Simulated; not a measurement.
# TiTe2: further runs on a relaxed guess, part 3 of 3

This session takes a relaxed cell of TiTe2 and sets out to see whether it has a gap, which orbitals make up the states near it and how charge is shared, tighten the relaxation and compute its phonons.

DFT PBE+D3(BJ), scalar-relativistic, plane waves, PAW. The steps go on from the part before.

### 6 Force constants and dispersion

input.yaml reads:

```yaml
crystal:
  lattice:
    - [3.6783796648, 2.882e-07, 0.0]
    - [-1.839190082, 3.1855700904, 0.0]
    - [0.0, 0.0, 43.64106]
  atoms:
    - { symbol: Ti, position: [0.0, 0.0, 0.2009212481] }
    - { symbol: Ti, position: [0.0, 0.0, 0.3490197519] }
    - { symbol: Te, position: [0.6666666667, 0.3333333333, 0.2408132133] }
    - { symbol: Te, position: [0.3333333333, 0.6666666667, 0.1602818901] }
    - { symbol: Te, position: [0.3333333333, 0.6666666667, 0.3091277867] }
    - { symbol: Te, position: [0.6666666667, 0.3333333333, 0.3896591099] }
  periodic: [true, true, false]
basis:
  ecutwfc: 420
kpoints:
  mp_grid: { grid: [12, 12, 1] }
hamiltonian:
  xc: pbe
  dispersion: d3bj
scf:
  occupations: { method: fermi_dirac, width: 0.15 }
output:
  eigenvalues: true
phonons:
  method: dfpt
  eigenvectors: true
  qmesh: [3, 3, 1]
  temperatures: { t_max: 1000, t_step: 100 }
  qpath:
    path:
      - [[0.0, 0.0, 0.0], [0.5, 0.0, 0.0], [0.33333333, 0.33333333, 0.0], [0.0, 0.0, 0.0], [0.0, 0.0, 0.5], [0.5, 0.0, 0.5], [0.33333333, 0.33333333, 0.5], [0.0, 0.0, 0.5]]
      - [[0.5, 0.0, 0.5], [0.5, 0.0, 0.0]]
      - [[0.33333333, 0.33333333, 0.5], [0.33333333, 0.33333333, 0.0]]
    npoints: 8
```

The run is started by

```
$ dft run input.yaml --threads 4 --pin off --max-ram 8192MiB --backend cpu --events-out ev --progress --plain --runs-dir out
```

What it wrote:

```text
Warning: crystal.symmetry: narrowed to the stabiliser of the run's FFT grids — unitary ops 12 → 6. A phonons.method: dfpt run fills in the rows of the dynamical matrix that it does not solve by its symmetry operations, which is exact only for operations that map its FFT grids onto themselves: filled in by any other, the frequencies could depend on the order in which like atoms are typed, or, by more than the grids' own error, on where the crystal sits among the grids' points. Excluded: 6 operations. The run can therefore solve more perturbations, solve them on more k-points, or both, and cost more. For want of the inversions among the excluded, the run solves 3 more atoms at a wavevector off the zone centre, unless another operation that is kept relates them there. What has been solved is averaged at the end over the group as it would stand without this narrowing, so modes that an excluded operation of that group ties stay degenerate at the zone centre, at a listed wavevector and on phonons.qmesh. The frequencies solved at two wavevectors that only an excluded operation relates can part slightly; on phonons.qmesh the dispersion is of the mean of their matrices. The dense grid has 25×25×300 points. For the translation: 6 operations, by (0, 0, 0.549941) in fractions of the vectors along which the grid is laid, which is no whole number of grid spacings to 0.0001 of a spacing. Where that is a fraction whose denominator has no prime factor over 5 and divides a length that a grid can have (4096 at the most), another basis.ecutrho_ratio of 4 or more, another basis.ecutwfc, or accuracy: high, or medium where the input is at high, can give a grid that fits it (a half needs an even number of points, a quarter a multiple of four); the run can then solve fewer perturbations, or solve them on fewer k-points, but it stands on another grid, and a grid that fits is not thereby better converged. Where it is not, no grid fits. A small offset from such a fraction is changed by typing the atoms to more digits, or about another origin; another origin leaves a centring's translation as it is, and the part of a screw's or a glide's along its axis or plane. phonons.method: fd is no sure way round: it reduces its displacements by the same operations, its group is not narrowed and it draws no notice of that. dft run --dry-run shows the grid and draws this notice; the count of symmetry operations that it prints for the crystal is that of the run's own SCF. More: phonons.method in the input reference, under Limitations
Warning: RAYON_NUM_THREADS=4 ignored (pool sized by the plan → 4); use --threads N
band count auto-derived: 56 (N_el = 88.0; filled up to band 44; 53 by the electrons, moments and atoms)
Engine: dft, x86_64-unknown-linux-gnu
Pseudopotentials: kind: paw
Pseudopotential: Ti, paw, valence charge 12, recommended cutoff 420 eV (normal), Ti.paw
Pseudopotential: Te, paw, valence charge 16, recommended cutoff 420 eV (normal), Te.paw
Functional definition: PBE
  parameter kappa = 0.804
  parameter beta = 0.06672455060314922
  exchange = pbe_x(kappa = kappa, mu = beta*pi^2/3)
  correlation = pbe_c(beta = beta)
Crystal: 6 atoms, lattice volume = 511.374 Å³
Basis set: ecut = 420 eV, 9985 PW (Γ), exchange–correlation on 50×50×600 points (8 copies of the dense FFT grid, shifted against one another)
Bands: 56, of which v1, the nominal top of the filled ones, is band 44 counted from 1 (43 counted from 0)
Symmetry: 12 space group operations
k-points: 19 of 144 (irreducible under 6 space group operations, time reversal used)
Non-local potential: Ti, projectors of the file, l = 0: 3, l = 1: 2, l = 2: 3, l = 3: 1
Non-local potential: Te, projectors of the file, l = 0: 2, l = 1: 2, l = 2: 2, l = 3: 2
PAW form: soft (Blöchl's): semilocal exchange-correlation on the pseudo side does not see the compensation charge
PAW one-centre angular grid: Ti, 590 points (default); XC on 64 Gauss nodes
PAW one-centre angular grid: Te, 590 points (default); XC on 64 Gauss nodes
Initial density: superposition of atomic densities (neutral atoms: chi_scale 0, normalization atom), corrected by the library's trained network
Initial wavefunctions: pseudopotential atomic-orbital guess
Functional: x = pbe(κ = 0.804, μ = 0.2195149727645171), c = pbe(β = 0.06672455060314922)
SCF iter   1: F=—  HF=-32925.978454 eV  |F-HF|=—  |Δ(HF+E_count)|=         —  Δρ=1.46e-3  dr2=5.33e-2  ethr=1.77e-3  ⟨swp⟩=14.2  Hψ=6316  notcnv=0
preconditioner: auto → LDOS  [metal: Δε(μ)=0.041 eV  Ē_g=6.947 eV  σ=0.150 eV  W_gap=0.07  n_scr=70 (ndim 8)  ℏωp=9.3 eV  f_vac=0.681  D(μ)=2.84/eV (n_scr^D=12)  β→1.0]
SCF iter   2: F=—  HF=-32925.981393 eV  |F-HF|=—  |Δ(HF+E_count)|=   2.94e-3  Δρ=1.41e-3  dr2=6.07e-2  ethr=6.06e-5  ⟨swp⟩=3.7  Hψ=2675  notcnv=0
SCF iter   3: F=—  HF=-32925.976151 eV  |F-HF|=—  |Δ(HF+E_count)|=   5.24e-3  Δρ=2.41e-4  dr2=1.02e-3  ethr=6.06e-5  ⟨swp⟩=2.1  Hψ=1315  notcnv=0
SCF iter   4: F=—  HF=-32925.976114 eV  |F-HF|=—  |Δ(HF+E_count)|=   3.64e-5  Δρ=7.17e-5  dr2=5.92e-5  ethr=1.16e-6  ⟨swp⟩=4.2  Hψ=2421  notcnv=0
SCF iter   5: F=—  HF=-32925.976104 eV  |F-HF|=—  |Δ(HF+E_count)|=   9.96e-6  Δρ=2.57e-5  dr2=6.49e-6  ethr=6.73e-8  ⟨swp⟩=3.0  Hψ=2250  notcnv=0
SCF iter   6: F=—  HF=-32925.976093 eV  |F-HF|=—  |Δ(HF+E_count)|=   1.10e-5  Δρ=8.23e-6  dr2=6.74e-7  ethr=7.38e-9  ⟨swp⟩=3.2  Hψ=2310  notcnv=0
SCF iter   7: F=—  HF=-32925.976093 eV  |F-HF|=—  |Δ(HF+E_count)|=   3.05e-7  Δρ=2.55e-6  dr2=2.46e-8  ethr=7.65e-10  ⟨swp⟩=3.0  Hψ=2178  notcnv=0
SCF iter   8: F=—  HF=-32925.976094 eV  |F-HF|=—  |Δ(HF+E_count)|=   1.07e-7  Δρ=9.37e-7  dr2=7.67e-9  ethr=2.79e-11  ⟨swp⟩=3.7  Hψ=2681  notcnv=0
SCF iter   9: F=—  HF=-32925.976094 eV  |F-HF|=—  |Δ(HF+E_count)|=   3.37e-8  Δρ=2.10e-7  dr2=3.03e-10  ethr=8.72e-12  ⟨swp⟩=3.2  Hψ=1950  notcnv=0
SCF iter  10: F=-32925.976094 eV  HF=-32925.976094 eV  |F-HF|=4.22e-10  |Δ(HF+E_count)|=   2.66e-9  Δρ=4.17e-8  dr2=7.43e-12  ethr=1.00e-12  ⟨swp⟩=14.2  Hψ=8742  notcnv=0
SCF 1 converged in 10 iterations: F = -32925.976094 eV  dr2 = 7.43e-12
phonons: the bands overlap, so this run is a metal and interpolates without the dipole-dipole term. If the crystal is really an insulator or semiconductor, its LO-TO splitting is missing
NSCF: frozen V_eff on 19 k-points
NSCF: frozen V_eff on 43 k-points
DFPT response loops at q = (0, 0, 0) (fractional): preconditioner auto → none (partly filled bands, converged f_vac=0.682); β = 0.50; Broyden in place of MSR1
NSCF: frozen V_eff on 156 k-points
DFPT response loops at q = (0, 0.3333333333333333, 0) (fractional): mixed as the last ones told, above
NSCF: frozen V_eff on 156 k-points
DFPT response loops at q = (0.3333333333333333, 0.3333333333333333, 0) (fractional): mixed as the last ones told, above
```

Wall time 36 min (4 threads of Intel Xeon Platinum 8259CL at 2.50GHz (Skylake/Cascade Lake), shared host).

Time ran out before the run ended; nothing from it is used below.

### 7 Phonons at the zone centre

input.yaml, as its differences from that of step 6:

```diff
@@ -27,9 +27 @@
   eigenvectors: true
-  qmesh: [3, 3, 1]
-  temperatures: { t_max: 1000, t_step: 100 }
-  qpath:
-    path:
-      - [[0.0, 0.0, 0.0], [0.5, 0.0, 0.0], [0.33333333, 0.33333333, 0.0], [0.0, 0.0, 0.0], [0.0, 0.0, 0.5], [0.5, 0.0, 0.5], [0.33333333, 0.33333333, 0.5], [0.0, 0.0, 0.5]]
-      - [[0.5, 0.0, 0.5], [0.5, 0.0, 0.0]]
-      - [[0.33333333, 0.33333333, 0.5], [0.33333333, 0.33333333, 0.0]]
-    npoints: 8
```

The run is started by

```
$ dft run input.yaml --threads 4 --pin off --max-ram 8192MiB --backend cpu --events-out ev --progress --plain --runs-dir out
```

What it wrote:

```text
Warning: crystal.symmetry: narrowed to the stabiliser of the run's FFT grids — unitary ops 12 → 6. A phonons.method: dfpt run fills in the rows of the dynamical matrix that it does not solve by its symmetry operations, which is exact only for operations that map its FFT grids onto themselves: filled in by any other, the frequencies could depend on the order in which like atoms are typed, or, by more than the grids' own error, on where the crystal sits among the grids' points. Excluded: 6 operations. The run can therefore solve more perturbations, solve them on more k-points, or both, and cost more. What has been solved is averaged at the end over the group as it would stand without this narrowing, so modes that an excluded operation of that group ties stay degenerate at the zone centre, at a listed wavevector and on phonons.qmesh. The frequencies solved at two wavevectors that only an excluded operation relates can part slightly; on phonons.qmesh the dispersion is of the mean of their matrices. The dense grid has 25×25×300 points. For the translation: 6 operations, by (0, 0, 0.549941) in fractions of the vectors along which the grid is laid, which is no whole number of grid spacings to 0.0001 of a spacing. Where that is a fraction whose denominator has no prime factor over 5 and divides a length that a grid can have (4096 at the most), another basis.ecutrho_ratio of 4 or more, another basis.ecutwfc, or accuracy: high, or medium where the input is at high, can give a grid that fits it (a half needs an even number of points, a quarter a multiple of four); the run can then solve fewer perturbations, or solve them on fewer k-points, but it stands on another grid, and a grid that fits is not thereby better converged. Where it is not, no grid fits. A small offset from such a fraction is changed by typing the atoms to more digits, or about another origin; another origin leaves a centring's translation as it is, and the part of a screw's or a glide's along its axis or plane. phonons.method: fd is no sure way round: it reduces its displacements by the same operations, its group is not narrowed and it draws no notice of that. dft run --dry-run shows the grid and draws this notice; the count of symmetry operations that it prints for the crystal is that of the run's own SCF. More: phonons.method in the input reference, under Limitations
Warning: RAYON_NUM_THREADS=4 ignored (pool sized by the plan → 4); use --threads N
band count auto-derived: 56 (N_el = 88.0; filled up to band 44; 53 by the electrons, moments and atoms)
[... 9 set-up lines as earlier in the session ...]
Crystal: 6 atoms, lattice volume = 511.374 Å³
Basis set: ecut = 420 eV, 9985 PW (Γ), exchange–correlation on 50×50×600 points (8 copies of the dense FFT grid, shifted against one another)
Bands: 56, of which v1, the nominal top of the filled ones, is band 44 counted from 1 (43 counted from 0)
[... 1 set-up line as earlier in the session ...]
k-points: 43 of 144 (irreducible under 2 space group operations, time reversal used)
[... 8 set-up lines as earlier in the session ...]
SCF iter   1: F=—  HF=-32925.979040 eV  |F-HF|=—  |Δ(HF+E_count)|=         —  Δρ=1.43e-3  dr2=5.25e-2  ethr=1.77e-3  ⟨swp⟩=14.5  Hψ=14351  notcnv=0
preconditioner: auto → LDOS  [metal: Δε(μ)=0.041 eV  Ē_g=6.946 eV  σ=0.150 eV  W_gap=0.07  n_scr=70 (ndim 8)  ℏωp=9.3 eV  f_vac=0.681  D(μ)=2.84/eV (n_scr^D=12)  β→1.0]
SCF iter   2: F=—  HF=-32925.981490 eV  |F-HF|=—  |Δ(HF+E_count)|=   2.45e-3  Δρ=1.36e-3  dr2=6.01e-2  ethr=5.96e-5  ⟨swp⟩=3.8  Hψ=6222  notcnv=0
SCF iter   3: F=—  HF=-32925.976158 eV  |F-HF|=—  |Δ(HF+E_count)|=   5.33e-3  Δρ=2.60e-4  dr2=1.13e-3  ethr=5.96e-5  ⟨swp⟩=2.0  Hψ=2996  notcnv=0
SCF iter   4: F=—  HF=-32925.976120 eV  |F-HF|=—  |Δ(HF+E_count)|=   3.76e-5  Δρ=8.14e-5  dr2=7.05e-5  ethr=1.28e-6  ⟨swp⟩=4.1  Hψ=5645  notcnv=0
SCF iter   5: F=—  HF=-32925.976105 eV  |F-HF|=—  |Δ(HF+E_count)|=   1.51e-5  Δρ=2.77e-5  dr2=6.20e-6  ethr=8.01e-8  ⟨swp⟩=3.0  Hψ=5191  notcnv=0
SCF iter   6: F=—  HF=-32925.976093 eV  |F-HF|=—  |Δ(HF+E_count)|=   1.19e-5  Δρ=1.10e-5  dr2=1.40e-6  ethr=7.04e-9  ⟨swp⟩=3.6  Hψ=5313  notcnv=0
SCF iter   7: F=—  HF=-32925.976094 eV  |F-HF|=—  |Δ(HF+E_count)|=   2.17e-7  Δρ=4.05e-6  dr2=9.82e-8  ethr=1.59e-9  ⟨swp⟩=3.0  Hψ=4716  notcnv=0
SCF iter   8: F=—  HF=-32925.976094 eV  |F-HF|=—  |Δ(HF+E_count)|=   9.38e-8  Δρ=1.16e-6  dr2=1.96e-8  ethr=1.12e-10  ⟨swp⟩=3.5  Hψ=5133  notcnv=0
SCF iter   9: F=—  HF=-32925.976094 eV  |F-HF|=—  |Δ(HF+E_count)|=   3.82e-8  Δρ=3.09e-7  dr2=8.26e-10  ethr=2.23e-11  ⟨swp⟩=3.3  Hψ=4421  notcnv=0
SCF iter  10: F=—  HF=-32925.976094 eV  |F-HF|=—  |Δ(HF+E_count)|=   4.35e-9  Δρ=5.78e-8  dr2=1.76e-11  ethr=1.00e-12  ⟨swp⟩=4.0  Hψ=6506  notcnv=0
SCF iter  11: F=-32925.976094 eV  HF=-32925.976094 eV  |F-HF|=4.80e-10  |Δ(HF+E_count)|=  2.76e-10  Δρ=1.50e-8  dr2=1.50e-12  ethr=1.00e-12  ⟨swp⟩=14.5  Hψ=14865  notcnv=0
SCF 1 converged in 11 iterations: F = -32925.976094 eV  dr2 = 1.50e-12
DFPT response loops at Γ: preconditioner auto → none (partly filled bands, converged f_vac=0.682); β = 0.50; Broyden in place of MSR1
SCF converged after 11 iterations
Free energy (F): -32925.976094 eV
Harris-Foulkes:  -32925.976094 eV  (|F-HF|=4.80e-10)
Internal energy: -32925.751962 eV  (E = F + TS)
E sigma→0 (E₀):  -32925.864028 eV
Entropy (-TS):   -0.224131 eV (-37.355 meV/atom)
Fermi energy:    -4.831489 eV
--- Per-component energies (eV) ---
  E_band       = -2662.278702
  E_kinetic    = 1268.828149
  E_local      = -410481.737752  (includes V_loc(G=0)·N_el)
  E_nonlocal   = -1223.693609
  E_hartree    = 205149.947447
  E_xc         = -693.915000
  E_vxc        = -662.942877  (∫ρ·V_xc dr)
  E_paw        = -20745.361987  (= ΣΔE_a)
  E_vpaw       = -1862.626920  (= ΣTr[D̂ρ^β])
  E_aug_tail   = -0.000474  (compensation charges beyond the density's cutoff)
  E_ewald      = 193802.801804
  E_disp       = -2.620542  (pairwise vdW)
  E_smearing   = -0.224131  (= −TS)
  E_closure    = 0.000000  (closes the sum)
  Σ components = -32925.976094   (vs F -32925.976094, Δ=0.00e0)
--- Band table (eV; the first three rows and the last of 43) ---
  k-point 0: bands = ["-62.1374", "-62.1374", "-41.4130", "-41.4130", "-41.4112", "-41.4112", "-41.3828", "-41.3828", "-41.3804", "-41.3804", "-41.3700", "-41.3685", "-41.2629", "-41.2629", "-41.2629", "-41.2629", "-41.2099", "-41.2099", "-41.2098", "-41.2098", "-41.1884", "-41.1883", "-38.3901", "-38.3901", "-38.3901", "-38.3901", "-38.3721", "-38.3721", "-17.3842", "-16.9581", "-16.4368", "-16.0737", "-9.9304", "-8.8101", "-7.0367", "-6.2298", "-6.2298", "-6.1835", "-6.1835", "-5.5292", "-4.4602", "-4.3085", "-4.3085", "-4.3023", "-4.3023", "-3.8122", "-3.6457", "-3.6457", "-3.4478", "-3.4478", "-1.4497 (-1.4497°)", "-1.4497 (-1.4497°)", "-1.2017 (-1.2017°)", "-1.2017 (-1.2017°)", "-0.5660", "-0.5018"]
  k-point 1: bands = ["-62.1371", "-62.1371", "-41.4130", "-41.4123", "-41.4112", "-41.4103", "-41.3831", "-41.3830", "-41.3808", "-41.3804", "-41.3694", "-41.3681", "-41.2629", "-41.2629", "-41.2620", "-41.2620", "-41.2102", "-41.2102", "-41.2100", "-41.2100", "-41.1879", "-41.1879", "-38.3942", "-38.3942", "-38.3909", "-38.3909", "-38.3705", "-38.3705", "-17.3016", "-16.8761", "-16.3738", "-16.0206", "-9.8378", "-8.7290", "-7.1918", "-6.5096", "-6.2285", "-6.1686", "-6.1363", "-5.4249", "-4.8693", "-4.7608", "-4.5751", "-4.5131", "-4.4259", "-4.1278", "-3.5702", "-3.4768", "-3.3055", "-3.2832", "-1.8993", "-1.6683 (-1.6683°)", "-1.5809 (-1.5809°)", "-1.2946 (-1.2946°)", "-0.4355", "-0.3850"]
  k-point 2: bands = ["-62.1364", "-62.1364", "-41.4131", "-41.4114", "-41.4102", "-41.4081", "-41.3841", "-41.3834", "-41.3817", "-41.3804", "-41.3680", "-41.3670", "-41.2630", "-41.2630", "-41.2597", "-41.2597", "-41.2112", "-41.2112", "-41.2104", "-41.2104", "-41.1868", "-41.1868", "-38.4053", "-38.4053", "-38.3931", "-38.3931", "-38.3662", "-38.3661", "-17.0607", "-16.6381", "-16.1919", "-15.8696", "-9.5724", "-8.5100", "-7.5634", "-7.0581", "-6.2455", "-6.1592", "-6.1497", "-6.1291", "-5.8931", "-5.3195", "-4.9892", "-4.8728", "-4.5139", "-4.2912", "-3.6084", "-3.3327", "-3.2204", "-3.1600", "-2.4103", "-2.1712", "-1.7959", "-1.4645 (-1.4645°)", "-0.1159", "-0.0832"]
  k-point 42: bands = ["-62.1334", "-62.1334", "-41.4106", "-41.4098", "-41.4041", "-41.4033", "-41.3864", "-41.3862", "-41.3842", "-41.3806", "-41.3629", "-41.3625", "-41.2600", "-41.2600", "-41.2534", "-41.2534", "-41.2145", "-41.2145", "-41.2124", "-41.2124", "-41.1822", "-41.1822", "-38.4383", "-38.4383", "-38.4142", "-38.4142", "-38.3484", "-38.3484", "-15.6660", "-15.3520", "-15.2169", "-15.1625", "-9.1236", "-9.1176", "-8.8263", "-8.6154", "-7.7359", "-7.6120", "-7.5542", "-7.2357", "-7.1500", "-6.8708", "-6.5600", "-6.4502", "-3.9151", "-3.9043", "-3.7295", "-3.4939", "-3.2446", "-3.2298", "-2.8011", "-2.5907", "-1.7150", "-1.6497", "0.1626", "0.8590"]
  ° read free of the cell's end (the report's vacuum.weakly_bound_levels)
--- Phonons (Γ-DFPT): 12 representative perturbations + reference, on 43 of 144 k-points (Σ response iterations 65) ---
  ASR residual: 1.667e-3 → 0.000e0 eV/Å²; symmetrization residual: 6.095e-5 eV/Å²
  The last average, over the group as it would stand without the narrowing to the FFT grids, took up to 2.685e-5 eV/Å² of the zone centre's force constants
  pairwise dispersion correction: d3bj (s6 = 1.0, s8 = 0.7875, a1 = 0.4289, a2_bohr = 4.4407), with the weights of each atom's references fixed at the reference crystal's, and the forces and stress that the weights' published response gives there kept as a pressure on the atom's counted neighbours (hamiltonian.dispersion)
  ASR residual per site (eV/Å²): 1.67e-3 1.61e-3 2.51e-5 3.39e-5 1.28e-5 1.22e-5
  Γ frequencies (cm⁻¹): 0.00 0.00 0.00 23.65 23.65 34.93 94.42 94.42 96.84 96.84 135.52 143.11 174.37 174.37 175.05 175.05 274.52 280.63
  non-analytic LO–TO correction: not included (Born effective charges unavailable; polar crystals: no LO–TO splitting at Γ)
```

Wall time 10 min (4 threads of Intel Xeon Platinum 8259CL at 2.50GHz (Skylake/Cascade Lake), shared host); peak memory 4.2 GiB.

The optical modes at Γ, the three translations left out (i: imaginary):

| cm⁻¹ | THz | modes |
| --- | --- | --- |
| 24 | 0.71 | 2 |
| 35 | 1.05 | 1 |
| 94 | 2.83 | 2 |
| 97 | 2.90 | 2 |
| 136 | 4.06 | 1 |
| 143 | 4.29 | 1 |
| 174 | 5.23 | 2 |
| 175 | 5.25 | 2 |
| 275 | 8.23 | 1 |
| 281 | 8.41 | 1 |

Displacements in the lowest optical mode (24 cm⁻¹), eigenvector over the root of the mass, scaled so that the longest move is 1. It is one member of a degenerate level, so its direction within the level is arbitrary.

```csv
atom,x,y,z
Ti1,0.03,-0.92,0.00
Ti2,-0.03,0.92,0.00
Te3,0.03,-0.88,0.00
Te4,0.04,-1.00,0.00
Te5,-0.03,0.88,0.00
Te6,-0.04,1.00,0.00
```

Displacements in the highest mode (281 cm⁻¹), eigenvector over the root of the mass, scaled so that the longest move is 1.

```csv
atom,x,y,z
Ti1,0.00,0.00,1.00
Ti2,0.00,0.00,-1.00
Te3,0.00,0.00,-0.20
Te4,0.00,0.00,-0.18
Te5,0.00,0.00,0.20
Te6,0.00,0.00,0.18
```

### 8 Results

The summary covers parts 1 to 3.

| quantity | value |
| --- | --- |
| gap | none (metal) |
| states at the Fermi level | 2.85 per eV per cell |
| Bader charges | Ti +1.35, Te -0.67 e |
| optical modes at Γ | 24 to 281 cm⁻¹ |

**Reading.** There is no gap at this level. Of the projected weight within 0.25 eV of the Fermi level, the largest part is Ti 3d (73 %). Bader charges reach 1.3 e, so charge transfer in this metal is strong. No zone-centre mode is imaginary. That tests stability at Γ alone. Spin-orbit coupling is left out, which matters for the bands of Te. For a metal these values are sensitive to the k mesh.
